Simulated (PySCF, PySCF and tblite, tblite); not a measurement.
# C₃H₁₀BNSi: a path driven as a shift of bonds, and NMR exchange

How fast is a shift of bonds in C₃H₁₀BNSi (`C=CC[SiH2]BN`), and when do the exchanging lines merge?

Programs: PySCF 2.14.0 with density-fitted response routines of our own, and tblite 0.8.0. All values are computed, except where a source is named. Atoms count from 0 throughout.

## 1. The molecule as given

16 atoms, charge 0, multiplicity 1; geometry from: force field or distance geometry start.

Bonds of the start (Å): B4–H13 1.18, B4–N5 1.53, C0–C1 1.32, C0–H6 1.08, C0–H7 1.09, C1–C2 1.52, C1–H8 1.08, C2–H10 1.10, C2–H9 1.12, C2–Si3 1.87, N5–H14 1.04, N5–H15 1.04, Si3–B4 1.93, Si3–H11 1.48, Si3–H12 1.46.

## 2. GFN2-xTB relaxation, start minimum

What the job is given:

```
{"job": {"xc": "GFN2-xTB", "basis": "xTB", "kind": "relax"}, "charge": 0, "multiplicity": 1}
C     -2.259900     0.366900    -0.531200
C     -1.459300     0.713000     0.464400
C     -0.679000    -0.324700     1.257200
Si     0.707000    -1.036000     0.223000
B      1.934200     0.366200    -0.289700
N      2.152300     0.684400    -1.770600
H     -2.389400    -0.665100    -0.828500
H     -2.813700     1.141300    -1.060200
H     -1.364500     1.750400     0.758000
H     -1.371900    -1.136000     1.589200
H     -0.249700     0.153200     2.152500
H      1.427400    -2.047100     1.031400
H      0.150800    -1.684400    -0.960500
H      2.495600     0.998700     0.528600
H      1.220400     0.918200    -2.177500
H      2.491900    -0.190100    -2.213400
```

Command:

```sh
OMP_NUM_THREADS=1 python ens_run.py task.json out
```

One launch serves the whole session.

Standard output:

```text
step      E/eV     max force
  0    -471.40804    1.531
  1    -471.52852    0.622
  2    -471.57050    0.421
  3    -471.58310    0.384
  4    -471.60557    0.323
  5    -471.61326    0.306
  6    -471.62231    0.248
  7    -471.63140    0.248
  8    -471.63893    0.239
  9    -471.64462    0.239
 10    -471.64862    0.141
 11    -471.65149    0.124
 12    -471.65434    0.141
 13    -471.65783    0.210
 14    -471.66259    0.235
 15    -471.67080    0.263
 16    -471.69070    0.736
 17    -471.70707    1.447
 18    -471.78126    1.118
 19    -471.95651    1.108
 20    -472.16922    1.399
 21    -472.15289    3.001
 22    -472.33995    0.860
 23    -472.41940    0.957
 24    -472.56263    1.010
 25    -472.61624    0.994
 26    -472.67643    0.433
 27    -472.68008    1.305
 28    -472.72047    0.434
 29    -472.74799    0.334
 30    -472.78539    0.397
 31    -472.80051    0.302
 32    -472.80990    0.244
 33    -472.82124    0.290
 34    -472.82723    0.224
 35    -472.83151    0.162
 36    -472.83427    0.124
 37    -472.83677    0.135
 38    -472.83911    0.142
 39    -472.84104    0.146
 40    -472.84266    0.098
 41    -472.84438    0.113
 42    -472.84639    0.147
 43    -472.84861    0.157
 44    -472.85082    0.138
 45    -472.85271    0.102
 46    -472.85424    0.101
 47    -472.85553    0.106
 48    -472.85661    0.086
 49    -472.85752    0.078
 50    -472.85827    0.081
 51    -472.85887    0.055
 52    -472.85939    0.059
 53    -472.85989    0.053
 54    -472.86038    0.064
 55    -472.86080    0.056
 56    -472.86119    0.048
 57    -472.86169    0.059
 58    -472.86244    0.071
 59    -472.86341    0.082
 60    -472.86434    0.064
 61    -472.86508    0.060
 62    -472.86576    0.073
 63    -472.86654    0.072
 64    -472.86740    0.062
 65    -472.86819    0.060
 66    -472.86895    0.079
 67    -472.86978    0.091
 68    -472.87064    0.082
 69    -472.87130    0.084
 70    -472.87174    0.059
 71    -472.87204    0.044
 72    -472.87238    0.045
 73    -472.87268    0.041
 74    -472.87298    0.042
 75    -472.87326    0.046
 76    -472.87357    0.044
 77    -472.87384    0.040
 78    -472.87401    0.028
 79    -472.87411    0.028
 80    -472.87420    0.029
 81    -472.87431    0.026
 82    -472.87444    0.028
 83    -472.87451    0.022
 84    -472.87456    0.019
 85    -472.87460    0.022
 86    -472.87467    0.025
 87    -472.87474    0.025
 88    -472.87481    0.019
 89    -472.87488    0.021
 90    -472.87498    0.025
 91    -472.87513    0.031
 92    -472.87532    0.037
 93    -472.87556    0.041
 94    -472.87584    0.049
 95    -472.87620    0.055
 96    -472.87665    0.065
 97    -472.87712    0.061
 98    -472.87749    0.038
 99    -472.87768    0.045
100    -472.87787    0.027
101    -472.87802    0.032
102    -472.87817    0.026
103    -472.87826    0.027
104    -472.87834    0.020
105    -472.87838    0.013
106    -472.87841    0.015
107    -472.87844    0.014
108    -472.87847    0.014
109    -472.87850    0.012
110    -472.87852    0.012
111    -472.87855    0.011
112    -472.87858    0.013
113    -472.87862    0.019
114    -472.87867    0.023
115    -472.87874    0.022
116    -472.87883    0.022
117    -472.87891    0.024
118    -472.87898    0.022
119    -472.87906    0.018
120    -472.87915    0.025
121    -472.87925    0.027
122    -472.87935    0.026
123    -472.87942    0.025
124    -472.87949    0.019
125    -472.87955    0.019
126    -472.87961    0.014
127    -472.87966    0.015
128    -472.87970    0.016
129    -472.87974    0.016
130    -472.87979    0.021
131    -472.87985    0.019
132    -472.87991    0.019
133    -472.87996    0.020
134    -472.88003    0.020
135    -472.88011    0.023
136    -472.88023    0.021
137    -472.88039    0.032
138    -472.88056    0.025
139    -472.88076    0.030
140    -472.88091    0.027
141    -472.88096    0.060
142    -472.88107    0.018
143    -472.88110    0.013
144    -472.88114    0.011
145    -472.88115    0.009
146    -472.88116    0.007
147    -472.88117    0.006
148    -472.88118    0.007
149    -472.88119    0.004
150    -472.88119    0.002
```

Relaxing gained 1.473 eV and moved the atoms by 0.58 Å on average (rms).

## 3. Relaxed scan, to the middle

What the job is given:

```
{"job": {"xc": "GFN2-xTB", "basis": "xTB", "coordinate": [["d", [3, 2], 1], ["d", [3, 0], -1]], "kind": "drive"}, "charge": 0, "multiplicity": 1}
C     -2.524088     0.305530    -0.417824
C     -1.417722     0.568496     0.256931
C     -0.730079    -0.378750     1.164672
Si     0.853787    -1.088799     0.319287
B      2.009901     0.366381    -0.313287
N      2.032490     0.697590    -1.652965
H     -3.031310    -0.640236    -0.317629
H     -2.972414     1.019087    -1.088796
H     -0.927895     1.527972     0.131945
H     -1.399161    -1.192243     1.440776
H     -0.431008     0.135587     2.078757
H      1.424282    -2.011279     1.323692
H      0.336152    -1.983039    -0.742373
H      2.695037     1.017126     0.390132
H      2.584011     1.445005    -2.044837
H      1.490419     0.220515    -2.355776
```

Standard output:

```text
point  coordinate     E/eV
  0     -1.640     -472.87204
  1     -1.481     -472.84825
  2     -1.325     -472.80716
  3     -1.163     -472.76024
  4     -1.017     -472.68033
  5     -0.871     -472.55239
  6     -0.727     -472.37012
  7     -0.583     -472.12964
  8     -0.427     -471.83754
  9     -0.243     -471.50141
 10     -0.022     -471.27313
```

Hardware: 1 thread of Arm Neoverse N1, shared host.

The highest point is number 10, 36.9 kcal/mol above the first.

## 4. Relaxed scan, from the middle, back

What the job is given:

```
{"job": {"xc": "GFN2-xTB", "basis": "xTB", "coordinate": [["d", [3, 2], 1], ["d", [3, 0], -1]], "kind": "drive"}, "charge": 0, "multiplicity": 1}
C     -1.454908     0.122011    -0.648765
C     -1.188466     0.478481     0.679403
C     -1.124283    -0.437206     1.723092
Si     0.456279    -0.852887     0.151157
B      1.612974     0.537412    -0.602983
N      1.732986     0.698697    -1.967392
H     -2.160137    -0.680035    -0.813141
H     -1.538923     0.922714    -1.370099
H     -0.764864     1.460366     0.858646
H     -1.748329    -1.312665     1.705535
H     -0.811362    -0.112204     2.699382
H      1.304656    -1.550100     1.223373
H     -0.129933    -2.046738    -0.460946
H      2.253738     1.274744     0.054267
H      2.311630     1.397297    -2.407100
H      1.231157     0.143288    -2.641160
```

Standard output:

```text
point  coordinate     E/eV
  0     -0.258     -471.52609
  1     -0.430     -471.85891
  2     -0.571     -472.13491
  3     -0.707     -472.35432
  4     -0.845     -472.53707
  5     -0.980     -472.66185
  6     -1.117     -472.74028
  7     -1.258     -472.78423
```

Hardware: 1 thread of Arm Neoverse N1, shared host.

## 5. Relaxed scan, from the middle, on

job is that of step 4.

Standard output:

```text
point  coordinate     E/eV
  0      0.156     -471.28104
  1      0.395     -471.65281
  2      0.543     -472.02961
  3      0.693     -472.30224
  4      0.832     -472.49745
  5      0.972     -472.63769
  6      1.114     -472.72616
  7      1.258     -472.77031
```

## 6. Nudged elastic band, leg 1

What the job is given:

```
{"job": {"xc": "GFN2-xTB", "basis": "xTB", "kind": "neb"}, "charge": 0, "multiplicity": 1}
C     -2.470903     0.419017    -0.447653
C     -1.364129     0.640638     0.241314
C     -0.736007    -0.322999     1.174444
Si     0.813929    -1.134194     0.356029
B      2.028994     0.249107    -0.325883
N      1.977360     0.612917    -1.656302
H     -3.024206    -0.499820    -0.341118
H     -2.874134     1.141698    -1.137240
H     -0.827520     1.573825     0.109343
H     -1.449524    -1.094158     1.460385
H     -0.417174     0.192906     2.080843
H      1.339136    -2.048967     1.391181
H      0.253768    -2.036457    -0.676609
H      2.807823     0.831752     0.338523
H      2.550954     1.329586    -2.073065
H      1.351873     0.194025    -2.326184
```

Standard output:

```text
image   E - E0 / eV
  0       0.0000
  1       2.7802
  2      11.1554
  3       0.4860
  4       0.0547
  5       0.2083
  6       0.0154
```

The run did not converge, so its numbers are no properties of the molecule.

## 7. Saddle search, leg 1

What the job is given:

```
{"job": {"xc": "GFN2-xTB", "basis": "xTB", "kind": "saddle"}, "charge": 0, "multiplicity": 1}
C     -1.453797     0.119313    -0.535220
C     -1.187354     0.475783     0.792949
C     -1.123172    -0.439904     1.836638
Si     0.457391    -0.855585     0.264702
B      1.614086     0.534713    -0.489437
N      1.734098     0.695999    -1.853847
H     -2.159025    -0.682733    -0.699595
H     -1.537812     0.920015    -1.256553
H     -0.763753     1.457667     0.972192
H     -1.747218    -1.315363     1.819081
H     -0.810250    -0.114903     2.812928
H      1.305768    -1.552798     1.336919
H     -0.128821    -2.049437    -0.347400
H      2.254849     1.272046     0.167812
H      2.312742     1.394599    -2.293555
H      1.232268     0.140590    -2.527614
```

Standard output:

```text
step      E/eV     max force
  0    -471.27313   0.4795
  1    -471.26129   0.0993
  2    -471.26490   0.1597
  3    -471.26750   0.2131
  4    -471.26863   0.0995
  5    -471.26951   0.3677
  6    -471.27104   0.0544
  7    -471.27310   0.0462
  8    -471.27563   0.1048
  9    -471.27415   0.0168
 10    -471.27561   0.0191
 11    -471.27721   0.0221
 12    -471.27883   0.0357
 13    -471.28050   0.0357
 14    -471.28219   0.0364
 15    -471.28389   0.0352
 16    -471.28618   0.0389
 17    -471.28840   0.0631
 18    -471.29067   0.0592
 19    -471.29340   0.1001
 20    -471.29603   0.1347
 21    -471.29836   0.0800
 22    -471.29996   0.1326
 23    -471.30124   0.0790
 24    -471.30027   0.3226
 25    -471.30174   0.0803
 26    -471.30228   0.0175
 27    -471.30254   0.0506
 28    -471.30243   0.0058
 29    -471.30259   0.0135
 30    -471.30267   0.0151
 31    -471.30269   0.0014
lowest wavenumbers (cm-1): -385.9 49.1 88.5 137.9 233.3 317.4
```

Point group C1; 1 imaginary mode, 386i cm⁻¹, carried by C2, C0, Si3, C1. It was not shown to link both ends.

## 8. DFT refinement, start: B3LYP-D3(BJ)/def2-SVP

What the job is given:

```
{"job": {"xc": "B3LYP", "basis": "def2-SVP", "kind": "refine"}, "charge": 0, "multiplicity": 1}
C     -2.470903     0.419017    -0.447653
C     -1.364129     0.640638     0.241314
C     -0.736007    -0.322999     1.174444
Si     0.813929    -1.134194     0.356029
B      2.028994     0.249107    -0.325883
N      1.977360     0.612917    -1.656302
H     -3.024206    -0.499820    -0.341118
H     -2.874134     1.141698    -1.137240
H     -0.827520     1.573825     0.109343
H     -1.449524    -1.094158     1.460385
H     -0.417174     0.192906     2.080843
H      1.339136    -2.048967     1.391181
H      0.253768    -2.036457    -0.676609
H      2.807823     0.831752     0.338523
H      2.550954     1.329586    -2.073065
H      1.351873     0.194025    -2.326184
```

Standard output:

```text
step      E/eV     max force
  0    -13313.21746   1.3439
  1    -13313.34005   0.1541
  2    -13313.34315   0.1596
  3    -13313.34227   0.0814
  4    -13313.34373   0.0718
  5    -13313.34342   0.2125
  6    -13313.34442   0.0492
  7    -13313.34442   0.1583
  8    -13313.34507   0.0465
  9    -13313.34567   0.0613
 10    -13313.34618   0.1306
 11    -13313.34675   0.0474
 12    -13313.34707   0.0613
 13    -13313.34713   0.0862
 14    -13313.34730   0.0208
 15    -13313.34734   0.0386
 16    -13313.34738   0.0088
```

It took 5.3 min on 1 thread of Arm Neoverse N1, shared host; peak memory 0.58 GiB.

Gain 0.130 eV; displacement 0.27 Å root mean square.

**DFT refinement, saddle of leg 1: B3LYP-D3(BJ)/def2-SVP**

What the job is given:

```
{"job": {"xc": "B3LYP", "basis": "def2-SVP", "kind": "refine"}, "charge": 0, "multiplicity": 1}
C     -1.670531     0.351394    -0.306690
C     -1.258009     0.450744     1.043582
C     -1.088203    -0.634463     1.871465
Si     0.310122    -0.641039     0.057213
B      1.367323     0.753346    -0.800779
N      2.222480     0.372539    -1.815703
H     -2.402878    -0.408948    -0.538023
H     -1.840289     1.281676    -0.829228
H     -0.840831     1.394368     1.371774
H     -1.659028    -1.531715     1.719777
H     -0.665368    -0.508535     2.851810
H      1.314101    -1.388942     0.959080
H     -0.285176    -1.821178    -0.576164
H      1.356905     1.902936    -0.551240
H      2.808294     1.007626    -2.334535
H      2.331088    -0.579810    -2.122340
```

Standard output:

```text
step      E/eV     max force
  0    -13310.79494   1.6824
  1    -13310.94412   0.8201
  2    -13311.02293   0.5240
  3    -13311.05334   0.1537
  4    -13311.06386   0.1727
  5    -13311.07409   0.1623
  6    -13311.07901   0.2688
  7    -13311.07924   0.5241
  8    -13311.08129   0.1565
  9    -13311.08327   0.2780
 10    -13311.08384   0.0715
 11    -13311.08490   0.1622
 12    -13311.08460   0.0551
 13    -13311.08526   0.0777
 14    -13311.08594   0.0961
 15    -13311.08649   0.1332
 16    -13311.08716   0.1830
 17    -13311.08763   0.1639
 18    -13311.08728   0.2500
 19    -13311.08725   0.2596
 20    -13311.08738   0.2525
 21    -13311.08855   0.1167
 22    -13311.08879   0.0695
 23    -13311.08857   0.1512
 24    -13311.08910   0.0652
```

Wall time 8.4 min (1 thread of Arm Neoverse N1, shared host); peak memory 0.58 GiB.

**What went wrong.** The run ended before it met its thresholds. Numbers from the part that failed are no properties of the molecule.

## 9. Shieldings, start: PBE0/pcSseg-1 in cyclohexane

What the job is given:

```
{"job": {"kind": "nmr", "xc": "PBE0", "basis": "pcSseg-1", "solvent": "cyclohexane", "pop": false}, "charge": 0, "multiplicity": 1}
C     -2.470903     0.419017    -0.447653
C     -1.364129     0.640638     0.241314
C     -0.736007    -0.322999     1.174444
Si     0.813929    -1.134194     0.356029
B      2.028994     0.249107    -0.325883
N      1.977360     0.612917    -1.656302
H     -3.024206    -0.499820    -0.341118
H     -2.874134     1.141698    -1.137240
H     -0.827520     1.573825     0.109343
H     -1.449524    -1.094158     1.460385
H     -0.417174     0.192906     2.080843
H      1.339136    -2.048967     1.391181
H      0.253768    -2.036457    -0.676609
H      2.807823     0.831752     0.338523
H      2.550954     1.329586    -2.073065
H      1.351873     0.194025    -2.326184
```

Standard output:

```text
coarse grid: 13232 points
cycle   1  E = -488.9503051769  dE =  4.180e-01  |g| = 4.472e-01  |ddm| = 3.426e+00
cycle   2  E = -488.9452204312  dE =  5.085e-03  |g| = 4.864e-01  |ddm| = 7.486e-01
cycle   3  E = -489.0025306965  dE = -5.731e-02  |g| = 6.448e-02  |ddm| = 4.037e-01
cycle   4  E = -489.0033962976  dE = -8.656e-04  |g| = 2.697e-02  |ddm| = 6.057e-02
cycle   5  E = -489.0035621650  dE = -1.659e-04  |g| = 5.442e-03  |ddm| = 2.036e-02
cycle   6  E = -489.0035695881  dE = -7.423e-06  |g| = 1.402e-03  |ddm| = 6.316e-03
final grid: 121472 points
cycle   7  E = -489.0346995661  dE = -2.942e-05  |g| = 7.830e-03  |ddm| = 2.328e-02
cycle   8  E = -489.0346927080  dE =  6.858e-06  |g| = 9.626e-03  |ddm| = 1.323e-02
cycle   9  E = -489.0347148457  dE = -2.214e-05  |g| = 1.015e-03  |ddm| = 7.189e-03
cycle  10  E = -489.0347150900  dE = -2.443e-07  |g| = 2.250e-04  |ddm| = 8.040e-04
cycle  11  E = -489.0347151005  dE = -1.056e-08  |g| = 5.478e-05  |ddm| = 1.818e-04
cycle  12  E = -489.0347151013  dE = -7.564e-10  |g| = 1.848e-05  |ddm| = 7.142e-05
converged SCF energy = -489.0347151013

GIAO shielding tensors (ppm)
atom      isotropic    diamagn.    paramagn.     s11        s22        s33       span
  0 C       70.506     254.420    -183.914    -39.716     93.820    157.414    197.130
  1 C       38.517     258.385    -219.868    -86.878     41.574    160.855    247.733
  2 C      165.386     252.503     -87.118    150.053    156.286    189.818     39.765
  3 Si     417.662     881.620    -463.958    387.496    425.506    439.983     52.487
  4 B       56.947     199.409    -142.462      7.309     33.252    130.280    122.970
  5 N      119.683     317.368    -197.684     -7.195    147.663    218.583    225.778
  6 H       26.474      31.668      -5.194     23.087     25.801     30.534      7.446
  7 H       26.652      30.590      -3.939     23.465     25.785     30.705      7.239
  8 H       25.554      33.962      -8.408     23.143     25.009     28.510      5.366
  9 H       29.732      31.839      -2.107     26.046     28.427     34.723      8.677
 10 H       29.925      31.260      -1.336     26.353     27.810     35.611      9.258
 11 H       27.688      29.597      -1.909     24.884     25.207     32.973      8.088
 12 H       28.315      30.744      -2.429     25.494     26.778     32.675      7.181
 13 H       26.089      30.501      -4.412     24.034     26.464     27.770      3.737
 14 H       25.909      28.482      -2.572     22.031     22.601     33.097     11.065
 15 H       26.327      32.694      -6.367     22.286     25.333     31.362      9.076
```

Run time: 28 s. Hardware: 1 thread of Arm Neoverse N1, shared host; peak memory 0.8 GiB.

This run: HOMO -6.88 eV, LUMO -0.58 eV; dipole 2.54 D.

## 10. Shieldings, saddle of leg 1: PBE0/pcSseg-1 in cyclohexane

What the job is given:

```
{"job": {"kind": "nmr", "xc": "PBE0", "basis": "pcSseg-1", "solvent": "cyclohexane", "pop": false}, "charge": 0, "multiplicity": 1}
C     -1.670531     0.351394    -0.306690
C     -1.258009     0.450744     1.043582
C     -1.088203    -0.634463     1.871465
Si     0.310122    -0.641039     0.057213
B      1.367323     0.753346    -0.800779
N      2.222480     0.372539    -1.815703
H     -2.402878    -0.408948    -0.538023
H     -1.840289     1.281676    -0.829228
H     -0.840831     1.394368     1.371774
H     -1.659028    -1.531715     1.719777
H     -0.665368    -0.508535     2.851810
H      1.314101    -1.388942     0.959080
H     -0.285176    -1.821178    -0.576164
H      1.356905     1.902936    -0.551240
H      2.808294     1.007626    -2.334535
H      2.331088    -0.579810    -2.122340
```

Standard output:

```text
coarse grid: 13232 points
cycle   1  E = -488.8635787350  dE =  6.149e-01  |g| = 4.613e-01  |ddm| = 3.507e+00
cycle   2  E = -488.8573395606  dE =  6.239e-03  |g| = 5.022e-01  |ddm| = 8.960e-01
cycle   3  E = -488.9175086574  dE = -6.017e-02  |g| = 7.656e-02  |ddm| = 4.959e-01
cycle   4  E = -488.9187828571  dE = -1.274e-03  |g| = 2.963e-02  |ddm| = 9.383e-02
cycle   5  E = -488.9189895852  dE = -2.067e-04  |g| = 1.007e-02  |ddm| = 3.968e-02
cycle   6  E = -488.9190150321  dE = -2.545e-05  |g| = 3.140e-03  |ddm| = 1.288e-02
cycle   7  E = -488.9190175456  dE = -2.513e-06  |g| = 8.083e-04  |ddm| = 4.173e-03
final grid: 121472 points
cycle   8  E = -488.9497364492  dE = -3.232e-05  |g| = 8.006e-03  |ddm| = 3.033e-02
cycle   9  E = -488.9497296278  dE =  6.821e-06  |g| = 9.720e-03  |ddm| = 1.642e-02
cycle  10  E = -488.9497524474  dE = -2.282e-05  |g| = 8.798e-04  |ddm| = 8.490e-03
cycle  11  E = -488.9497526359  dE = -1.885e-07  |g| = 2.394e-04  |ddm| = 9.453e-04
cycle  12  E = -488.9497526481  dE = -1.217e-08  |g| = 8.303e-05  |ddm| = 2.852e-04
cycle  13  E = -488.9497526499  dE = -1.801e-09  |g| = 2.444e-05  |ddm| = 1.168e-04
cycle  14  E = -488.9497526500  dE = -1.373e-10  |g| = 1.292e-05  |ddm| = 4.402e-05
converged SCF energy = -488.9497526500

GIAO shielding tensors (ppm)
atom      isotropic    diamagn.    paramagn.     s11        s22        s33       span
  0 C      131.519     259.084    -127.565     94.288    132.258    168.013     73.725
  1 C       25.852     259.068    -233.216   -114.363     22.725    169.195    283.559
  2 C      102.282     259.111    -156.829     31.232    109.838    165.776    134.544
  3 Si     479.248     875.395    -396.147    353.780    521.693    562.272    208.492
  4 B       65.584     200.305    -134.721     30.884     40.128    125.741     94.857
  5 N      140.085     315.164    -175.079     27.513    166.846    225.897    198.385
  6 H       28.716      33.206      -4.490     26.181     27.873     32.092      5.911
  7 H       29.911      33.245      -3.334     26.882     29.250     33.601      6.718
  8 H       21.931      32.698     -10.767     15.396     24.613     25.784     10.388
  9 H       25.273      31.843      -6.570     22.817     24.307     28.695      5.878
 10 H       28.974      31.746      -2.772     25.285     28.173     33.465      8.180
 11 H       24.527      28.936      -4.409     16.716     23.796     33.069     16.353
 12 H       24.736      29.745      -5.009     22.569     24.549     27.089      4.520
 13 H       26.377      31.777      -5.400     24.149     26.670     28.313      4.164
 14 H       26.570      27.865      -1.295     22.082     24.167     33.460     11.378
 15 H       27.351      30.870      -3.520     22.491     25.805     33.756     11.264
```

Run time: 30 s. Hardware: 1 thread of Arm Neoverse N1, shared host; peak memory 0.89 GiB.

This run: HOMO -5.12 eV, LUMO -0.72 eV; dipole 1.94 D.

(Continued in part 2 of 2.)
